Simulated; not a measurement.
# CuSi3B: one candidate of a structure search

The task: take a trial cell of CuSi3B to zero force and stress.

Program: an electronic-structure code. Level of theory: DFT PBE, scalar-relativistic, plane waves, PAW. These are calculated values, not measurements.

## (1) The system as given

Symmetry: P4/mmm, No. 123, tetragonal system. The conventional cell has a = 3.147 Å, b = 3.147 Å, c = 5.505 Å, α = 90.00°, β = 90.00°, γ = 90.00°. Si (site symmetry 4mm) is surrounded by 1 B at 1.75 Å and 1 Si at 2.01 Å. Around Si (site symmetry 4/mmm) lie 8 Si at 2.44 Å and 2 Cu at 2.75 Å. Around Cu (site symmetry 4/mmm) lie 4 B at 2.23 Å and 10 Si at 2.75 to 2.83 Å. B (site symmetry 4/mmm) has 2 Si at 1.75 Å and 4 Cu at 2.23 Å in its first shell of neighbours.

Structure file:

```
Si Cu B
1.0
     3.14714    0.00000    0.00000
     0.00000    3.14714    0.00000
     0.00000    0.00000    5.50547
Si Cu B
3 1 1
Cartesian
  1.5736 1.5736 3.7569
  1.5736 1.5736 1.7486
  0.0000 0.0000 2.7527
  0.0000 0.0000 0.0000
  1.5736 1.5736 0.0000
```

A structure generator made this guess: random cell by space group and Wyckoff sites (P4/mmm, No. 123). Its size is a rough estimate.

## (2) The guess as it stands, on a coarse mesh

File input.yaml:

```yaml
crystal:
  lattice:
    - [3.14713856, 0.0, 0.0]
    - [0.0, 3.14713856, 0.0]
    - [0.0, 0.0, 5.50546505]
  atoms:
    - { symbol: Si, position: [0.5, 0.5, 0.68238645] }
    - { symbol: Si, position: [0.5, 0.5, 0.31761355] }
    - { symbol: Si, position: [0.0, 0.0, 0.5] }
    - { symbol: Cu, position: [0.0, 0.0, 0.0] }
    - { symbol: B, position: [0.5, 0.5, 0.0] }
basis:
  ecutwfc: 420
kpoints:
  mp_grid: { grid: [6, 6, 4] }
hamiltonian:
  xc: pbe
scf:
  occupations: { method: gaussian, width: 0.1 }
  lower_state_search: "off"
output:
  forces: true
  stress: true
  eigenvalues: true
```

Run with:

```console
$ dft run input.yaml --threads 1 --pin off --max-ram 2560MiB --backend cpu --events-out ev --progress --plain --runs-dir out
```

Output, cut to the lines that bear on the results:

```text
[...]
SCF converged after 8 iterations
Free energy (F): -8683.300597 eV
[...]
E sigma→0 (E₀):  -8683.294403 eV
Entropy (-TS):   -0.012388 eV (-2.478 meV/atom)
Fermi energy:    13.899151 eV
[...]
--- Forces (eV/Å), atoms counted from 1 ---
  atom   1  Si    -0.00000000     0.00000000     2.60685516
  atom   2  Si     0.00000000     0.00000000    -2.60685516
  atom   3  Si     0.00000000     0.00000000     0.00000000
  atom   4  Cu    -0.00000000     0.00000000     0.00000000
  atom   5  B     -0.00000000    -0.00000000    -0.00000000
[...]
--- Stress (GPa, compression-positive) ---
       23.401537       0.000000      -0.000000
        0.000000      23.401537      -0.000000
       -0.000000      -0.000000      86.721606
  P = ⅓ Tr σ = 44.5082 GPa (445.082 kbar)
--- Band table (eV; the first three rows and the last of 30) ---
  k-point 0: bands = ["-99.3029", "-56.6969", "-56.6969", "-56.6395", "-2.0887", "3.1111", "3.4595", "9.8738", "10.0463", "10.4990", "10.4990", "10.5786", "10.7140", "10.7140", "12.3744", "13.2931", "14.5900", "14.5900", "14.7780", "17.3788", "17.3788", "18.8032"]
[...]
```

Run time: 6.4 s. Hardware: 1 thread of Intel Xeon at 2.50GHz (Skylake/Cascade Lake), shared host; peak memory 0.36 GiB.

The probe gives pressure 44.5 GPa, largest force 2.61 eV/Å, gap on this mesh none (metal). A guess like this is first relaxed loosely on the coarse mesh.

## (3) A loose first relaxation

input.yaml, as its differences from that of step 2:

```diff
@@ -24 +24,6 @@
   eigenvalues: true
+relax:
+  adjacent_minimum: "off"
+  f_tol: 0.04
+  max_steps: 70
+  cell: { stress_tol: 0.4 }
```

Run with:

```console
$ dft run input.yaml --threads 1 --pin off --max-ram 2560MiB --backend cpu --events-out ev --progress --plain --runs-dir out
```

Output:

```text
Warning: RAYON_NUM_THREADS=1 ignored (pool sized by the plan → 1); use --threads N
Engine: dft, x86_64-unknown-linux-gnu
Pseudopotentials: kind: paw
Pseudopotential: Si, paw, valence charge 4, recommended cutoff 420 eV (normal), Si.paw
Pseudopotential: Cu, paw, valence charge 19, recommended cutoff 420 eV (normal), Cu.paw
Pseudopotential: B, paw, valence charge 3, recommended cutoff 420 eV (normal), B.paw
Functional definition: PBE
  parameter kappa = 0.804
  parameter beta = 0.06672455060314922
  exchange = pbe_x(kappa = kappa, mu = beta*pi^2/3)
  correlation = pbe_c(beta = beta)
Crystal: 5 atoms, lattice volume = 54.529 Å³
Basis set: ecut = 420 eV, 1059 PW (Γ), exchange–correlation on 48×48×80 points (8 copies of the dense FFT grid, shifted against one another)
Bands: 22, of which v1, the nominal top of the filled ones, is band 17 counted from 1 (16 counted from 0)
Symmetry: 16 space group operations
Space group: P4/mmm (ITA 123), of the structure as read, at distance tolerance 3.8e-5 Å
k-points: 30 of 144
Non-local potential: Si, projectors of the file, l = 0: 2, l = 1: 2, l = 2: 2
Non-local potential: Cu, projectors of the file, l = 0: 3, l = 1: 2, l = 2: 3, l = 3: 1
Non-local potential: B, projectors of the file, l = 0: 2, l = 1: 2, l = 2: 1
PAW form: soft (Blöchl's): semilocal exchange-correlation on the pseudo side does not see the compensation charge
PAW one-centre angular grid: Si, 110 points (default); XC on 64 Gauss nodes
PAW one-centre angular grid: Cu, 590 points (default); XC on 64 Gauss nodes
PAW one-centre angular grid: B, 110 points (default); XC on 64 Gauss nodes
Initial density: superposition of atomic densities (neutral atoms: chi_scale 0, normalization atom), corrected by the library's trained network
Initial wavefunctions: pseudopotential atomic-orbital guess
Functional: x = pbe(κ = 0.804, μ = 0.2195149727645171), c = pbe(β = 0.06672455060314922)
SCF iter   1: F=—  HF=-8683.321696 eV  |F-HF|=—  |Δ(HF+E_count)|=         —  Δρ=9.85e-3  dr2=1.46e-1  ethr=1.77e-3  ⟨swp⟩=5.8  Hψ=3268  notcnv=0
preconditioner: auto → Kerker (q_TF=auto, 2.522 Å⁻¹)  [metal: Δε(μ)=0.019 eV  Ē_g=8.318 eV  σ=0.100 eV  W_gap=0.11  n_scr=16 (ndim 8)  ℏωp=25.6 eV  f_vac=0.000  D(μ)=2.66/eV (n_scr^D=20)]
SCF iter   2: F=—  HF=-8683.307553 eV  |F-HF|=—  |Δ(HF+E_count)|=   1.41e-2  Δρ=4.15e-3  dr2=3.47e-2  ethr=4.29e-4  ⟨swp⟩=1.1  Hψ=907  notcnv=0
SCF iter   3: F=—  HF=-8683.301883 eV  |F-HF|=—  |Δ(HF+E_count)|=   5.67e-3  Δρ=3.18e-3  dr2=8.41e-3  ethr=1.02e-4  ⟨swp⟩=2.3  Hψ=955  notcnv=0
SCF iter   4: F=—  HF=-8683.300632 eV  |F-HF|=—  |Δ(HF+E_count)|=   1.25e-3  Δρ=4.79e-4  dr2=1.98e-4  ethr=2.47e-5  ⟨swp⟩=2.3  Hψ=863  notcnv=0
SCF iter   5: F=—  HF=-8683.300583 eV  |F-HF|=—  |Δ(HF+E_count)|=   4.86e-5  Δρ=1.89e-4  dr2=1.60e-5  ethr=5.81e-7  ⟨swp⟩=2.0  Hψ=1011  notcnv=0
SCF iter   6: F=—  HF=-8683.300597 eV  |F-HF|=—  |Δ(HF+E_count)|=   1.38e-5  Δρ=2.67e-5  dr2=2.80e-7  ethr=4.70e-8  ⟨swp⟩=2.3  Hψ=883  notcnv=0  defer=1
SCF iter   7: F=—  HF=-8683.300597 eV  |F-HF|=—  |Δ(HF+E_count)|=   1.59e-7  Δρ=1.70e-5  dr2=1.86e-7  ethr=2.94e-10  ⟨swp⟩=7.1  Hψ=2875  notcnv=0
SCF iter   8: F=-8683.300597 eV  HF=-8683.300597 eV  |F-HF|=2.06e-8  |Δ(HF+E_count)|=   1.12e-8  Δρ=4.49e-6  dr2=1.29e-8  ethr=2.94e-10  ⟨swp⟩=3.0  Hψ=2161  notcnv=0
SCF 1 converged in 8 iterations: F = -8683.300597 eV  dr2 = 1.29e-8
relax step   1: F+E_penalty+E_count = -8683.30059724 eV  Δ(F+E_penalty+E_count) = +0.000e0 eV  max|allowed force component| = 2.607e0 eV/Å  Δτ_max = 0.0000 Å  P = +44.508 GPa  Ω = 54.529 Å³  (8 SCF iters, dr2 threshold 1.00e-7 eV, accepted)
Crystal: 5 atoms, lattice volume = 58.676 Å³
Basis set: ecut = 420 eV, 1155 PW (Γ), exchange–correlation on 48×48×80 points (8 copies of the dense FFT grid, shifted against one another)
Initial density: handed on by an earlier stage of this run
Initial wavefunctions: those handed on with the density
iter 1 solved again at ethr=1.41e-3 eV; its pass at ethr=3.10e-3 eV (dr2=4.78e-1 eV) is discarded
SCF iter   1: F=—  HF=-8684.825018 eV  |F-HF|=—  |Δ(HF+E_count)|=         —  Δρ=2.83e-2  dr2=4.79e-1  ethr=1.41e-3  ⟨swp⟩=1.0  Hψ=3749  notcnv=0
preconditioner: auto → Kerker (q_TF=auto, 2.491 Å⁻¹)  [metal: Δε(μ)=0.107 eV  Ē_g=8.064 eV  σ=0.100 eV  W_gap=0.48  n_scr=16 (ndim 8)  ℏωp=24.7 eV  f_vac=0.000  D(μ)=2.07/eV (n_scr^D=16)]
SCF iter   2: F=—  HF=-8684.749148 eV  |F-HF|=—  |Δ(HF+E_count)|=   7.59e-2  Δρ=8.71e-3  dr2=6.67e-2  ethr=1.41e-3  ⟨swp⟩=2.1  Hψ=984  notcnv=0
SCF iter   3: F=—  HF=-8684.726612 eV  |F-HF|=—  |Δ(HF+E_count)|=   2.25e-2  Δρ=6.02e-3  dr2=2.90e-2  ethr=1.96e-4  ⟨swp⟩=2.1  Hψ=1217  notcnv=0  defer=2
SCF iter   4: F=—  HF=-8684.721141 eV  |F-HF|=—  |Δ(HF+E_count)|=   5.47e-3  Δρ=1.77e-3  dr2=1.12e-3  ethr=8.54e-5  ⟨swp⟩=2.4  Hψ=985  notcnv=0  defer=2
SCF iter   5: F=—  HF=-8684.721172 eV  |F-HF|=—  |Δ(HF+E_count)|=   3.12e-5  Δρ=6.57e-4  dr2=1.97e-4  ethr=3.31e-6  ⟨swp⟩=2.4  Hψ=1066  notcnv=0  defer=2
SCF iter   6: F=—  HF=-8684.721119 eV  |F-HF|=—  |Δ(HF+E_count)|=   5.29e-5  Δρ=1.48e-4  dr2=1.48e-5  ethr=5.80e-7  ⟨swp⟩=2.3  Hψ=1005  notcnv=0  defer=2
SCF iter   7: F=—  HF=-8684.721119 eV  |F-HF|=—  |Δ(HF+E_count)|=   6.48e-8  Δρ=6.04e-5  dr2=2.19e-6  ethr=4.34e-8  ⟨swp⟩=2.5  Hψ=1030  notcnv=0  defer=2
SCF iter   8: F=-8684.721119 eV  HF=-8684.721119 eV  |F-HF|=3.98e-8  |Δ(HF+E_count)|=   3.11e-7  Δρ=6.06e-6  dr2=3.31e-8  ethr=1.47e-9  ⟨swp⟩=6.8  Hψ=2981  notcnv=0
SCF 2 converged in 8 iterations: F = -8684.721119 eV  dr2 = 3.31e-8
relax step   2: F+E_penalty+E_count = -8684.72111909 eV  Δ(F+E_penalty+E_count) = -1.421e0 eV  max|allowed force component| = 3.373e-2 eV/Å  Δτ_max = 0.0403 Å  P = +23.808 GPa  Ω = 58.676 Å³  energy of the carried Pulay correction = -2.418e-3 eV  (8 SCF iters, dr2 threshold 5.00e-7 eV, accepted)
Crystal: 5 atoms, lattice volume = 62.102 Å³
Basis set: ecut = 420 eV, 1229 PW (Γ), exchange–correlation on 48×48×80 points (8 copies of the dense FFT grid, shifted against one another)
iter 1 solved again at ethr=1.08e-3 eV; its pass at ethr=3.10e-3 eV (dr2=3.68e-1 eV) is discarded
SCF iter   1: F=—  HF=-8685.486176 eV  |F-HF|=—  |Δ(HF+E_count)|=         —  Δρ=2.29e-2  dr2=3.69e-1  ethr=1.08e-3  ⟨swp⟩=1.0  Hψ=4194  notcnv=0
preconditioner: auto → Kerker (q_TF=auto, 2.468 Å⁻¹)  [metal: Δε(μ)=0.086 eV  Ē_g=7.738 eV  σ=0.100 eV  W_gap=0.46  n_scr=16 (ndim 8)  ℏωp=24.0 eV  f_vac=0.000  D(μ)=2.52/eV (n_scr^D=16)]
SCF iter   2: F=—  HF=-8685.424739 eV  |F-HF|=—  |Δ(HF+E_count)|=   6.14e-2  Δρ=8.20e-3  dr2=7.16e-2  ethr=1.08e-3  ⟨swp⟩=2.6  Hψ=972  notcnv=0
SCF iter   3: F=—  HF=-8685.404652 eV  |F-HF|=—  |Δ(HF+E_count)|=   2.01e-2  Δρ=5.12e-3  dr2=1.78e-2  ethr=2.11e-4  ⟨swp⟩=2.1  Hψ=1223  notcnv=0
SCF iter   4: F=—  HF=-8685.401281 eV  |F-HF|=—  |Δ(HF+E_count)|=   3.37e-3  Δρ=1.27e-3  dr2=5.24e-4  ethr=5.24e-5  ⟨swp⟩=2.2  Hψ=942  notcnv=0
SCF iter   5: F=—  HF=-8685.401336 eV  |F-HF|=—  |Δ(HF+E_count)|=   5.57e-5  Δρ=3.04e-4  dr2=4.30e-5  ethr=1.54e-6  ⟨swp⟩=2.1  Hψ=1000  notcnv=0
SCF iter   6: F=—  HF=-8685.401216 eV  |F-HF|=—  |Δ(HF+E_count)|=   1.21e-4  Δρ=8.77e-5  dr2=4.46e-6  ethr=1.26e-7  ⟨swp⟩=2.0  Hψ=941  notcnv=0
SCF iter   7: F=—  HF=-8685.401217 eV  |F-HF|=—  |Δ(HF+E_count)|=   1.10e-6  Δρ=3.86e-5  dr2=8.54e-7  ethr=1.47e-9  ⟨swp⟩=8.1  Hψ=3294  notcnv=0
SCF iter   8: F=-8685.401217 eV  HF=-8685.401217 eV  |F-HF|=2.41e-9  |Δ(HF+E_count)|=   1.22e-7  Δρ=2.55e-6  dr2=4.78e-9  ethr=1.47e-9  ⟨swp⟩=4.2  Hψ=2165  notcnv=0
SCF 3 converged in 8 iterations: F = -8685.401217 eV  dr2 = 4.78e-9
relax step   3: F+E_penalty+E_count = -8685.40121654 eV  Δ(F+E_penalty+E_count) = -6.801e-1 eV  max|allowed force component| = 4.196e-2 eV/Å  Δτ_max = 0.0049 Å  P = +10.547 GPa  Ω = 62.102 Å³  energy of the carried Pulay correction = -4.286e-3 eV  (8 SCF iters, dr2 threshold 5.00e-7 eV, accepted)
[... from here on, the SCF cycles and remarks between the steps are left out ...]
relax step   4: F+E_penalty+E_count = -8685.76821427 eV  Δ(F+E_penalty+E_count) = -3.670e-1 eV  max|allowed force component| = 4.229e-1 eV/Å  Δτ_max = 0.0078 Å  P = +2.105 GPa  Ω = 64.708 Å³  energy of the carried Pulay correction = -5.636e-3 eV  (8 SCF iters, dr2 threshold 5.00e-7 eV, accepted)
relax step   5: F+E_penalty+E_count = -8685.91928224 eV  Δ(F+E_penalty+E_count) = -1.511e-1 eV  max|allowed force component| = 2.702e-1 eV/Å  Δτ_max = 0.0244 Å  P = -1.490 GPa  Ω = 65.248 Å³  energy of the carried Pulay correction = -5.909e-3 eV  (7 SCF iters, dr2 threshold 5.00e-7 eV, accepted)
relax step   6: F+E_penalty+E_count = -8685.92626929 eV  Δ(F+E_penalty+E_count) = -6.987e-3 eV  max|allowed force component| = 1.908e-1 eV/Å  Δτ_max = 0.0068 Å  P = -0.730 GPa  Ω = 64.785 Å³  energy of the carried Pulay correction = -5.675e-3 eV  (6 SCF iters, dr2 threshold 5.00e-7 eV, accepted)
relax step   7: F+E_penalty+E_count = -8685.92968375 eV  Δ(F+E_penalty+E_count) = -3.414e-3 eV  max|allowed force component| = 7.728e-3 eV/Å  Δτ_max = 0.0112 Å  P = +0.278 GPa  Ω = 64.256 Å³  energy of the carried Pulay correction = -5.406e-3 eV  (6 SCF iters, dr2 threshold 5.00e-7 eV, accepted)
relax step   8: F+E_penalty+E_count = -8685.92981825 eV  Δ(F+E_penalty+E_count) = -1.345e-4 eV  max|allowed force component| = 5.330e-3 eV/Å  Δτ_max = 0.0001 Å  P = -0.017 GPa  Ω = 64.440 Å³  energy of the carried Pulay correction = -5.500e-3 eV  (6 SCF iters, dr2 threshold 4.33e-7 eV, accepted)
relax step   9: F+E_penalty+E_count = -8685.97881037 eV  Δ(F+E_penalty+E_count) = -4.899e-2 eV  max|allowed force component| = 3.408e-2 eV/Å  Δτ_max = 0.0000 Å  P = +1.018 GPa  Ω = 64.440 Å³  stress off target by 2.67e0 GPa  SCF on the basis re-selected at this cell (its energy is not comparable with the rows above)  (7 SCF iters)
relax step  10: F+E_penalty+E_count = -8685.98278121 eV  Δ(F+E_penalty+E_count) = -3.971e-3 eV  max|allowed force component| = 3.665e-4 eV/Å  Δτ_max = 0.0026 Å  P = -0.005 GPa  Ω = 64.878 Å³  energy of the carried Pulay correction = -2.313e-4 eV  (6 SCF iters, dr2 threshold 5.00e-7 eV, accepted)
iter 1 solved again at ethr=2.29e-7 eV; its pass at ethr=3.10e-3 eV (dr2=7.80e-5 eV) is discarded
SCF iter   1: F=—  HF=-8685.983028 eV  |F-HF|=—  |Δ(HF+E_count)|=         —  Δρ=1.80e-4  dr2=5.32e-7  ethr=2.29e-7  ⟨swp⟩=3.0  Hψ=4810  notcnv=0
preconditioner: auto → Kerker (q_TF=auto, 2.450 Å⁻¹)  [metal: Δε(μ)=0.024 eV  Ē_g=7.504 eV  σ=0.100 eV  W_gap=0.14  n_scr=16 (ndim 8)  ℏωp=23.5 eV  f_vac=0.000  D(μ)=1.80/eV (n_scr^D=16)]
SCF iter   2: F=—  HF=-8685.983001 eV  |F-HF|=—  |Δ(HF+E_count)|=   2.61e-5  Δρ=9.14e-5  dr2=1.71e-7  ethr=1.57e-9  ⟨swp⟩=2.2  Hψ=1019  notcnv=0
SCF iter   3: F=—  HF=-8685.983020 eV  |F-HF|=—  |Δ(HF+E_count)|=   1.83e-5  Δρ=3.89e-6  dr2=4.99e-9  ethr=5.04e-10  ⟨swp⟩=1.6  Hψ=732  notcnv=0
iter 4 did not close the SCF: its close was put off for the readings that it lacked (scf_convergence_deferred on its scf_iter line)
SCF iter   4: F=-8685.983020 eV  HF=-8685.983020 eV  |F-HF|=1.18e-9  |Δ(HF+E_count)|=   2.35e-9  Δρ=1.68e-6  dr2=2.48e-9  ethr=1.47e-11  ⟨swp⟩=2.0  Hψ=1144  notcnv=0
iter 5 did not close the SCF: its close was put off for the readings that it lacked (scf_convergence_deferred on its scf_iter line)
SCF iter   5: F=-8685.983020 eV  HF=-8685.983020 eV  |F-HF|=6.37e-11  |Δ(HF+E_count)|=   1.13e-9  Δρ=5.43e-7  dr2=3.12e-10  ethr=7.28e-12  ⟨swp⟩=1.4  Hψ=677  notcnv=0
SCF iter   6: F=-8685.983020 eV  HF=-8685.983020 eV  |F-HF|=0.00e0  |Δ(HF+E_count)|=  1.04e-10  Δρ=1.89e-7  dr2=2.23e-11  ethr=1.00e-12  ⟨swp⟩=2.0  Hψ=1946  notcnv=0
SCF 11 converged in 6 iterations: F = -8685.983020 eV  dr2 = 2.23e-11
relax step  11: F+E_penalty+E_count = -8685.98301972 eV  Δ(F+E_penalty+E_count) = -2.385e-4 eV  max|allowed force component| = 3.876e-4 eV/Å  Δτ_max = 0.0000 Å  P = -0.007 GPa  Ω = 64.878 Å³  stress off target by 1.70e-2 GPa  SCF on the basis re-selected at this cell (its energy is not comparable with the rows above)  (6 SCF iters)
basis re-selected at this cell: Δ(F+E_penalty+E_count) = -2.385e-4 eV, ΔP = -0.002 GPa vs the last step (what re-selecting the basis moved, of the pressure what is left beyond the Pulay correction that the steps carried, after the strain that the cell walked since its last selection, with what the two solves' SCF thresholds leave and, on support functions, any second-order correction that the steps lacked; it is no measure of the basis error at this ecutwfc). This SCF's stress stands 1.70e-2 GPa from its target on what of the cell is left free (relax.cell.stress_tol is 4.00e-1 GPa) and its largest allowed force component is 3.88e-4 eV/Å (relax.f_tol is 4.00e-2 eV/Å): within both
SCF converged after 6 iterations
Free energy (F): -8685.983020 eV
Harris-Foulkes:  -8685.983020 eV  (|F-HF|=0.00e0)
Internal energy: -8685.974032 eV  (E = F + TS)
E sigma→0 (E₀):  -8685.978526 eV
Entropy (-TS):   -0.008988 eV (-1.798 meV/atom)
Fermi energy:    11.121174 eV
--- Per-component energies (eV) ---
  E_band       = -393.402402
  E_kinetic    = 470.303115
  E_local      = -6561.850490  (includes V_loc(G=0)·N_el)
  E_nonlocal   = 478.561042
  E_hartree    = 2988.457488
  E_xc         = -288.586993
  E_vxc        = -295.775432  (∫ρ·V_xc dr)
  E_paw        = -3278.968321  (= ΣΔE_a)
  E_vpaw       = -461.555900  (= ΣTr[D̂ρ^β])
  E_aug_tail   = 0.000281  (compensation charges beyond the density's cutoff)
  E_ewald      = -2493.890153
  E_smearing   = -0.008988  (= −TS)
  E_closure    = -0.000000  (closes the sum)
  Σ components = -8685.983020   (vs F -8685.983020, Δ=0.00e0)
--- Forces (eV/Å), atoms counted from 1 ---
  atom   1  Si    -0.00000000     0.00000000     0.00038757
  atom   2  Si     0.00000000     0.00000000    -0.00038757
  atom   3  Si    -0.00000000     0.00000000     0.00000000
  atom   4  Cu     0.00000000     0.00000000     0.00000000
  atom   5  B     -0.00000000     0.00000000     0.00000000
  max |Σ_I F_I| component: 1.63e-19 eV/Å
--- Stress (GPa, compression-positive) ---
       -0.001878       0.000000      -0.000000
        0.000000      -0.001878      -0.000000
       -0.000000      -0.000000      -0.016989
  P = ⅓ Tr σ = -0.0069 GPa (-0.069 kbar)
--- Band table (eV; the first three rows and the last of 30) ---
  k-point 0: bands = ["-101.9027", "-59.3423", "-59.3423", "-59.1387", "-2.8060", "0.6731", "0.9657", "7.3128", "7.5954", "7.9503", "8.0937", "8.0937", "8.2646", "10.2529", "10.2529", "12.2420", "12.4820", "12.4820", "12.8033", "13.8329", "14.5812", "14.5812"]
  k-point 1: bands = ["-101.9027", "-59.3423", "-59.3423", "-59.1387", "-2.6951", "-0.3911", "2.4445", "6.3463", "7.3140", "7.9503", "8.0818", "8.0818", "8.4373", "10.4345", "10.4345", "11.9486", "11.9486", "12.7376", "13.3541", "13.8315", "15.3114", "15.3114"]
  k-point 2: bands = ["-101.9027", "-59.3423", "-59.3423", "-59.1387", "-2.5511", "-0.9027", "4.2955", "4.4060", "7.3152", "7.9503", "8.0703", "8.0703", "8.4855", "10.7534", "10.7534", "11.3921", "11.3921", "12.6738", "13.8301", "14.9848", "15.2569", "16.0985"]
  k-point 29: bands = ["-101.9024", "-59.3464", "-59.3464", "-59.1381", "2.7239", "3.6159", "4.9122", "4.9122", "5.1360", "6.6079", "6.6079", "7.8115", "7.8115", "7.8173", "7.8236", "8.4189", "8.4379", "9.8164", "11.2736", "11.2736", "11.7609", "14.5169"]
--- Relaxed structure (9 steps of the walk, 9 accepted, 2 SCFs on fresh bases) ---
  F+E_penalty+E_count = -8685.98301972 eV   max|allowed force component| = 3.876e-4 eV/Å   (the final SCF, on the basis selected at the relaxed cell)
  cell:  # Å, volume = 64.8777 Å³
    - [3.126587462280118, 1.4884950318705948e-33, -1.9281137466807266e-39]
    - [1.808171817238776e-33, 3.126587462280118, 1.118868748788635e-33]
    - [1.1184524097727864e-33, 1.9572995197240565e-33, 6.6367284184418605]
  atoms:
    - { symbol: Si, position: [0.5, 0.5, 0.7002195915007033] }
    - { symbol: Si, position: [0.5, 0.5, 0.29978040849929677] }
    - { symbol: Si, position: [-1.2424736044948681e-33, -9.988371090672736e-34, 0.5] }
    - { symbol: Cu, position: [2.3388528541502067e-34, -3.765958217558354e-34, 3.1509117944119997e-20] }
    - { symbol: B, position: [0.5, 0.5, 3.150911794412015e-20] }
```

Wall time 70 s (1 thread of Intel Xeon at 2.50GHz (Skylake/Cascade Lake), shared host); peak memory 0.39 GiB.

Step by step:

```
step  energy from step 1 (eV/cell)  largest force component (eV/Å)  pressure (GPa)  volume (Å³)
   1                        0.0000                          2.6069           44.51        54.53
   2                       -1.4205                          0.0337           23.81        58.68
   3                       -2.1006                          0.0420           10.55        62.10
   4                       -2.4676                          0.4229            2.10        64.71
   5                       -2.6187                          0.2702           -1.49        65.25
   6                       -2.6257                          0.1908           -0.73        64.78
   7                       -2.6291                          0.0077            0.28        64.26
   8                       -2.6292                          0.0053           -0.02        64.44
   9                       -2.6782                          0.0341            1.02        64.44
  10                       -2.6822                          0.0004           -0.01        64.88
  11                       -2.6824                          0.0004           -0.01        64.88
```

Step 1 is the start. Steps 9, 11 each repeat the geometry before them on a plane-wave basis chosen anew, so the energy can jump there without any move.

|  | before | after | change |
| --- | --- | --- | --- |
| a (Å) | 3.147 | 3.127 | -0.7 % |
| b (Å) | 3.147 | 3.127 | -0.7 % |
| c (Å) | 5.505 | 6.637 | +20.5 % |
| volume (Å³/atom) | 10.91 | 12.98 | +19.0 % |
| shortest distance (Å) | 1.749 | 1.990 | +13.8 % |
| space group (0.01 Å) | P4/mmm | P4/mmm | same |

Forces and stress were held to the start's 16 operations: a distortion of lower symmetry was not tested.

[end of part 1 of 2]
